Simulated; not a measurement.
**Cs (Cs (11-20), 2 layers): how the settings move a single-point run**

How sensitive is a single-point run of Cs (Cs (11-20), 2 layers) to its settings? A reference run comes first, then one run with altered input.

Computed with an electronic-structure code (reference: DFT, PBE, all-electron PAW with datasets made for the crystal, scalar-relativistic, unless a step's input says otherwise).

1 further run of the same task is left out (it didn't finish). Runs told in other sessions of the task aren't counted.

### 1 The structure to begin with

The structure is orthorhombic, space group Pbcm (No. 57). The conventional cell has a = 22.749 Å, b = 9.522 Å, c = 8.906 Å, α = 90.00°, β = 90.00°, γ = 90.00°.

Structure file:

```
Cs
1.0
     9.52193    0.00000    0.00000
     0.00000    8.90593    0.00000
     0.00000    0.00000   22.74870
Cs
4
Direct
  0.07106 0.75000 0.44372
  0.42894 0.25000 0.44372
  0.57106 0.75000 0.55628
  0.92894 0.25000 0.55628
```

### 2 Baseline

input.yaml

```yaml
crystal:
  lattice:
    - [9.5219287556, 0.0, 0.0]
    - [0.0, 8.905930771, 0.0]
    - [0.0, 0.0, 22.7487]
  atoms:
    - { symbol: Cs, position: [0.0710593355, 0.75, 0.4437209418] }
    - { symbol: Cs, position: [0.4289406645, 0.25, 0.4437209418] }
    - { symbol: Cs, position: [0.5710566352, 0.75, 0.5562790582] }
    - { symbol: Cs, position: [0.9289433648, 0.25, 0.5562790582] }
kpoints:
  mp_grid: { grid: [4, 4, 1] }
scf:
  occupations: { method: fermi_dirac, width: 0.05 }
hamiltonian:
  xc: pbe
  pseudopotentials: { kind: all_electron, datasets: crystal }
output:
  forces: true
  stress: true
  eigenvalues: true
efield:
  axis: 3
  amplitude: 0
  dipole_correction: true
```

Launch:

```sh
> dft run input.yaml --threads 1 --pin off --max-ram 3584MiB --backend cpu --events-out ev --progress --plain --runs-dir out
```

Excerpt of the output:

```text
[...]
Basis set: ecut = 160 eV, 8871 PW (Γ), exchange–correlation on 80×80×192 points (8 copies of the dense FFT grid, shifted against one another)
[...]
k-points: 9 of 16
[...]
SCF iter   1: F=—  HF=-847541.499336 eV  |F-HF|=—  |Δ(HF+E_count)|=         —  Δρ=1.70e-3  dr2=4.03e-1  ethr=1.12e-3  p=0.000 e·Å  D=8.08e-15 V/Å  ΔV_dip=-0.00 eV  dr2_dipole=4.42e-10  V_vac-E_F(+/−)=2.34/2.34 eV  ⟨swp⟩=12.7  Hψ=2960  notcnv=0
[...]
preconditioner: auto → LDOS  [metal: Δε(μ)=0.096 eV  Ē_g=2.136 eV  σ=0.050 eV  W_gap=0.40  n_scr=80 (ndim 8)  ℏωp=1.7 eV  f_vac=0.614  D(μ)=4.71/eV (n_scr^D=6)  β→1.0]
SCF iter   2: F=—  HF=-847541.432841 eV  |F-HF|=—  |Δ(HF+E_count)|=   6.65e-2  Δρ=9.48e-4  dr2=4.41e-2  ethr=1.12e-3  p=-0.000 e·Å  D=-3.85e-6 V/Å  ΔV_dip=0.00 eV  dr2_dipole=1.02e-8  V_vac-E_F(+/−)=2.03/2.03 eV  ⟨swp⟩=7.7  Hψ=1016  notcnv=0  defer=13
[...]
SCF iter   9: F=—  HF=-847541.436193 eV  |F-HF|=—  |Δ(HF+E_count)|=   2.18e-7  Δρ=1.28e-6  dr2=1.59e-7  ethr=1.07e-8  p=-0.000 e·Å  D=-6.26e-8 V/Å  ΔV_dip=0.00 eV  dr2_dipole=6.05e-14  V_vac-E_F(+/−)=1.87/1.87 eV  ⟨swp⟩=3.6  Hψ=561  notcnv=0  defer=1
SCF iter  10: F=-847541.436193 eV  HF=-847541.436193 eV  |F-HF|=6.05e-9  |Δ(HF+E_count)|=   8.65e-8  Δρ=4.43e-7  dr2=7.41e-9  ethr=4.43e-10  p=-0.000 e·Å  D=-3.50e-8 V/Å  ΔV_dip=0.00 eV  dr2_dipole=3.87e-14  V_vac-E_F(+/−)=1.87/1.87 eV  ⟨swp⟩=4.1  Hψ=691  notc
[...]
SCF converged after 10 iterations
Free energy (F): -847541.436194 eV
[...]
E sigma→0 (E₀):  -847541.414932 eV
[...]
Fermi energy:    -0.571440 eV
Dipole field:    D = -0.000000 V/Å  (p = -0.000001 e·Å, saw-weighted, corrected)
[...]
  P = ⅓ Tr σ = -0.0141 GPa (-0.141 kbar)
[...]
```

Run time: 64 s. Hardware: 1 thread of Intel Xeon Platinum 8375C at 2.90GHz (Ice Lake), shared host; peak memory 1.1 GiB.

### 3 Changing settings: dispersion d3bjatm

input.yaml: that of step 2 with these lines changed.

```diff
@@ -17,2 +17,3 @@
   pseudopotentials: { kind: all_electron, datasets: crystal }
+  dispersion: d3bjatm
 output:
```

Launch:

```sh
> dft run input.yaml --threads 1 --pin off --max-ram 3584MiB --backend cpu --events-out ev --progress --plain --runs-dir out
```

The program printed:

```text
hamiltonian.pseudopotentials.datasets: crystal makes datasets for this crystal and solves the spheres of its atoms anew in each pass: cutoff 160.0 eV, the density's 640.0 eV; for an error of 0.50 meV an atom under PBE, 2.0 meV for the cell; an energy difference from a run of another recipe may be off by several times the error for the cell, under r2SCAN by more, where some 0.1 meV an atom stays at smaller errors; Cs in spheres of 1.376 Å, 9 of its electrons in bands
band count auto-derived: 37 (N_el = 36.0; filled up to band 18; 22 by the electrons, moments and atoms)
Engine: dft
Pseudopotentials: kind: all_electron
Pseudopotential: Cs, paw, valence charge 9, recommended cutoff 160 eV (normal), Koelling and Harmon's equation, gaussian nucleus
Functional definition: PBE
  parameter kappa = 0.804
  parameter beta = 0.06672455060314922
  exchange = pbe_x(kappa = kappa, mu = beta*pi^2/3)
  correlation = pbe_c(beta = beta)
Crystal: 4 atoms, lattice volume = 1929.127 Å³
Basis set: ecut = 160 eV, 8871 PW (Γ), exchange–correlation on 80×80×192 points (8 copies of the dense FFT grid, shifted against one another)
Bands: 37, of which v1, the nominal top of the filled ones, is band 18 counted from 1 (17 counted from 0)
Symmetry: 4 space group operations
k-points: 9 of 16
Non-local potential: Cs, projectors of the file, l = 0: 2, l = 1: 2
PAW form: soft (Blöchl's): semilocal exchange-correlation on the pseudo side does not see the compensation charge
PAW one-centre angular grid: Cs, 110 points (default); XC on its mesh's 1853 points in the sphere
Initial density: superposition of atomic densities (neutral atoms: chi_scale 0, normalization atom)
Initial wavefunctions: pseudopotential atomic-orbital guess
Functional: x = pbe(κ = 0.804, μ = 0.2195149727645171), c = pbe(β = 0.06672455060314922)
iter 1 solved again at ethr=1.12e-3 eV; its pass at ethr=1.00e-1 eV (dr2=4.03e-1 eV) is discarded
SCF iter   1: F=—  HF=-847541.653624 eV  |F-HF|=—  |Δ(HF+E_count)|=         —  Δρ=1.70e-3  dr2=4.03e-1  ethr=1.12e-3  p=0.000 e·Å  D=8.08e-15 V/Å  ΔV_dip=-0.00 eV  dr2_dipole=4.42e-10  V_vac-E_F(+/−)=2.34/2.34 eV  ⟨swp⟩=12.7  Hψ=2960  notcnv=0
efield: sawtooth ramp at fractional position 0.9500 (placed from the atoms, in the widest stretch of the axis that holds none; the zero of the levels goes with the place), width 0.1000; the density the first Hamiltonian is built on has a dipole p = 0.000 e·Å; the dipole correction subtracts the counter field D = 8.08e-15 V/Å, which shifts the + side's vacuum level by -0.00 eV against the − side's; the planar-averaged density in the ramp window peaks in size at 4.5e-8 e/Å³
preconditioner: auto → LDOS  [metal: Δε(μ)=0.096 eV  Ē_g=2.136 eV  σ=0.050 eV  W_gap=0.40  n_scr=80 (ndim 8)  ℏωp=1.7 eV  f_vac=0.614  D(μ)=4.71/eV (n_scr^D=6)  β→1.0]
SCF iter   2: F=—  HF=-847541.587128 eV  |F-HF|=—  |Δ(HF+E_count)|=   6.65e-2  Δρ=9.48e-4  dr2=4.41e-2  ethr=1.12e-3  p=-0.000 e·Å  D=-3.85e-6 V/Å  ΔV_dip=0.00 eV  dr2_dipole=1.02e-8  V_vac-E_F(+/−)=2.03/2.03 eV  ⟨swp⟩=7.7  Hψ=1016  notcnv=0  defer=13
SCF iter   3: F=—  HF=-847541.591233 eV  |F-HF|=—  |Δ(HF+E_count)|=   4.10e-3  Δρ=6.44e-4  dr2=2.08e-2  ethr=1.23e-4  p=0.000 e·Å  D=2.14e-6 V/Å  ΔV_dip=-0.00 eV  dr2_dipole=2.06e-8  V_vac-E_F(+/−)=1.95/1.95 eV  ⟨swp⟩=6.2  Hψ=1017  notcnv=0  defer=14
SCF iter   4: F=—  HF=-847541.591538 eV  |F-HF|=—  |Δ(HF+E_count)|=   3.05e-4  Δρ=3.36e-4  dr2=3.07e-3  ethr=5.79e-5  p=-0.000 e·Å  D=-2.10e-6 V/Å  ΔV_dip=0.00 eV  dr2_dipole=4.43e-10  V_vac-E_F(+/−)=1.89/1.89 eV  ⟨swp⟩=6.6  Hψ=812  notcnv=0  defer=10
SCF iter   5: F=—  HF=-847541.590744 eV  |F-HF|=—  |Δ(HF+E_count)|=   7.94e-4  Δρ=1.59e-4  dr2=7.06e-4  ethr=8.52e-6  p=-0.000 e·Å  D=-6.85e-7 V/Å  ΔV_dip=0.00 eV  dr2_dipole=2.20e-11  V_vac-E_F(+/−)=1.87/1.87 eV  ⟨swp⟩=3.7  Hψ=979  notcnv=0  defer=7
iter 6 solved again at ethr=1.67e-7 eV; its pass at ethr=1.96e-6 eV (dr2=6.03e-5 eV) is discarded
SCF iter   6: F=—  HF=-847541.590477 eV  |F-HF|=—  |Δ(HF+E_count)|=   2.68e-4  Δρ=3.17e-5  dr2=5.97e-5  ethr=1.67e-7  p=-0.000 e·Å  D=-7.58e-7 V/Å  ΔV_dip=0.00 eV  dr2_dipole=6.47e-12  V_vac-E_F(+/−)=1.88/1.88 eV  ⟨swp⟩=3.2  Hψ=1110  notcnv=0  defer=2
SCF iter   7: F=—  HF=-847541.590475 eV  |F-HF|=—  |Δ(HF+E_count)|=   1.30e-6  Δρ=1.19e-5  dr2=1.75e-5  ethr=1.66e-7  p=-0.000 e·Å  D=-5.52e-7 V/Å  ΔV_dip=0.00 eV  dr2_dipole=2.30e-11  V_vac-E_F(+/−)=1.87/1.87 eV  ⟨swp⟩=2.7  Hψ=525  notcnv=0  defer=1
SCF iter   8: F=—  HF=-847541.590481 eV  |F-HF|=—  |Δ(HF+E_count)|=   5.63e-6  Δρ=7.60e-6  dr2=3.83e-6  ethr=4.87e-8  p=-0.000 e·Å  D=-1.43e-7 V/Å  ΔV_dip=0.00 eV  dr2_dipole=2.99e-12  V_vac-E_F(+/−)=1.87/1.87 eV  ⟨swp⟩=3.1  Hψ=551  notcnv=0
SCF iter   9: F=—  HF=-847541.590481 eV  |F-HF|=—  |Δ(HF+E_count)|=   2.18e-7  Δρ=1.28e-6  dr2=1.59e-7  ethr=1.07e-8  p=-0.000 e·Å  D=-6.26e-8 V/Å  ΔV_dip=0.00 eV  dr2_dipole=6.05e-14  V_vac-E_F(+/−)=1.87/1.87 eV  ⟨swp⟩=3.6  Hψ=561  notcnv=0  defer=1
SCF iter  10: F=-847541.590481 eV  HF=-847541.590481 eV  |F-HF|=6.17e-9  |Δ(HF+E_count)|=   8.65e-8  Δρ=4.43e-7  dr2=7.41e-9  ethr=4.43e-10  p=-0.000 e·Å  D=-3.50e-8 V/Å  ΔV_dip=0.00 eV  dr2_dipole=3.87e-14  V_vac-E_F(+/−)=1.87/1.87 eV  ⟨swp⟩=4.1  Hψ=691  notcnv=0  defer=1
SCF 1 converged in 10 iterations: F = -847541.590481 eV  dr2 = 7.41e-9
  Residual-converged pass: ⟨swp⟩=4.1  Hψ=544  notcnv=0  max |occ|·‖R‖ = 6.2e-6 eV (tolerance 6.7e-6 eV)  dr2=7.50e-9  dr2_onsite=1.01e-9  max |Δocc| = 5.8e-10
SCF converged after 10 iterations
Free energy (F): -847541.590481 eV
Harris-Foulkes:  -847541.590481 eV  (|F-HF|=6.17e-9)
Internal energy: -847541.547957 eV  (E = F + TS)
E sigma→0 (E₀):  -847541.569219 eV
Entropy (-TS):   -0.042524 eV (-10.631 meV/atom)
Past the cutoff: the bands carry plane waves up to 1.75 times it, of which those up to 1.5 times it add -0.000716 eV an atom, each by itself; the spheres take 0.000350 eV an atom off the energy for waves past 1.75 times it
By the cutoff:   a pressure is off by up to 0.004 GPa (1.2 times the spheres' own share and the shells' term, over an atom's volume, and 0.004 GPa: a bound that held against runs at twice the plane waves)
Past the cutoffs: a stress includes 0.0001 GPa for waves and charges beyond them, in addition to the slope of what the spheres take
In the spheres:  the bands' charges fall short by 2.7e-6 e at most (sound up to 1e-3)
Fermi energy:    -0.571440 eV
Dipole field:    D = -0.000000 V/Å  (p = -0.000001 e·Å, saw-weighted, corrected)
Work function:   Φ+ = 1.8733 eV   Φ− = 1.8733 eV
Levels:          The Fermi level and band energies are counted from a zero that moves with the ramp; work functions are not
--- Per-component energies (eV) ---
  The terms above E_closure are by the made datasets' own strengths, without shells solved beside the bands.
--- Forces (eV/Å), atoms counted from 1 ---
  atom   1  Cs    -0.00103275     0.00000000     0.00508913
  atom   2  Cs     0.00103275     0.00000000     0.00508913
  atom   3  Cs    -0.00102145     0.00000000    -0.00508901
  atom   4  Cs     0.00102145     0.00000000    -0.00508901
  max |Σ_I F_I| component: 2.29e-7 eV/Å
--- Stress (GPa, compression-positive) ---
       -0.022910       0.000000       0.000000
        0.000000      -0.047479       0.000000
        0.000000       0.000000      -0.002338
  P = ⅓ Tr σ = -0.0242 GPa (-0.242 kbar)
--- Band table (eV; the first three rows and the last of 9) ---
  k-point 0: bands = ["-24.7754", "-24.7718", "-24.7712", "-24.7703", "-11.6128", "-11.6079", "-11.6074", "-11.5965", "-11.5957", "-11.5812", "-11.5806", "-11.5684", "-11.5412", "-11.5403", "-11.5249", "-11.5159", "-1.7967", "-0.5173", "-0.1622", "-0.0919", "0.1151", "0.3496", "0.3593", "0.4665", "0.7150", "0.7800", "0.8515", "1.0817", "1.0998", "1.2489", "1.2967", "1.3316", "1.3578"]
  k-point 1: bands = ["-24.7748", "-24.7718", "-24.7716", "-24.7705", "-11.6125", "-11.6106", "-11.6060", "-11.5997", "-11.5951", "-11.5885", "-11.5819", "-11.5500", "-11.5394", "-11.5349", "-11.5276", "-11.5269", "-1.6415", "-0.5694", "-0.4151", "-0.0799", "0.1206", "0.3650", "0.4179", "0.5336", "0.5365", "0.7417", "0.8655", "1.0335", "1.0742", "1.2714", "1.3468", "1.3825", "1.4231"]
  k-point 2: bands = ["-24.7733", "-24.7733", "-24.7710", "-24.7710", "-11.6119", "-11.6119", "-11.6051", "-11.6051", "-11.5968", "-11.5968", "-11.5542", "-11.5542", "-11.5350", "-11.5350", "-11.5335", "-11.5335", "-1.2016", "-1.2016", "-0.1241", "-0.1241", "0.1120", "0.1120", "0.4950", "0.4950", "0.6554", "0.6554", "1.0912", "1.0912", "1.0930", "1.0930", "1.1841", "1.1841", "1.5411"]
  k-point 8: bands = ["-24.7722", "-24.7722", "-24.7722", "-24.7722", "-11.6152", "-11.6152", "-11.6152", "-11.6152", "-11.5643", "-11.5643", "-11.5643", "-11.5643", "-11.5389", "-11.5389", "-11.5389", "-11.5389", "-0.7784", "-0.7784", "-0.7784", "-0.7784", "0.2519", "0.2519", "0.2519", "0.2519", "0.9852", "0.9852", "0.9852", "0.9852", "1.1081", "1.1081", "1.1081", "1.1081", "1.7319"]
```

It took 58 s on 1 thread of Intel Xeon Platinum 8375C at 2.90GHz (Ice Lake), shared host; peak memory 1.1 GiB.

The energy moves by -38.6 meV/atom, nearly all of it the dispersion term itself (-38.6 meV/atom); that offset belongs to the model and is no gain or loss of stability.

### 4 All runs together

```
                  run     ending                                    energy change  gap (eV)  force (eV/Å)  cycles  time
            reference  converged                                                0      0.00          0.00      10  64 s
1: dispersion d3bjatm  converged  -38.6 meV/atom (offset of the dispersion model)      0.00          0.01      10  58 s
```

Residual by cycle in the longest SCF loop of each run; runs are numbered as in the table. The quantity is the density residual dr2, in eV.

```
cycle  reference    run 1
    1      0.403    0.403
    2     0.0441   0.0441
    3     0.0208   0.0208
    4    0.00307  0.00307
    5     7.1e-4   7.1e-4
    6     6.0e-5   6.0e-5
    7     1.7e-5   1.7e-5
    8     3.8e-6   3.8e-6
    9     1.6e-7   1.6e-7
   10     7.4e-9   7.4e-9
```

**Reading.** The energy moves by -38.6 meV/atom, nearly all of it the dispersion term itself (-38.6 meV/atom); that offset belongs to the model and is no gain or loss of stability.
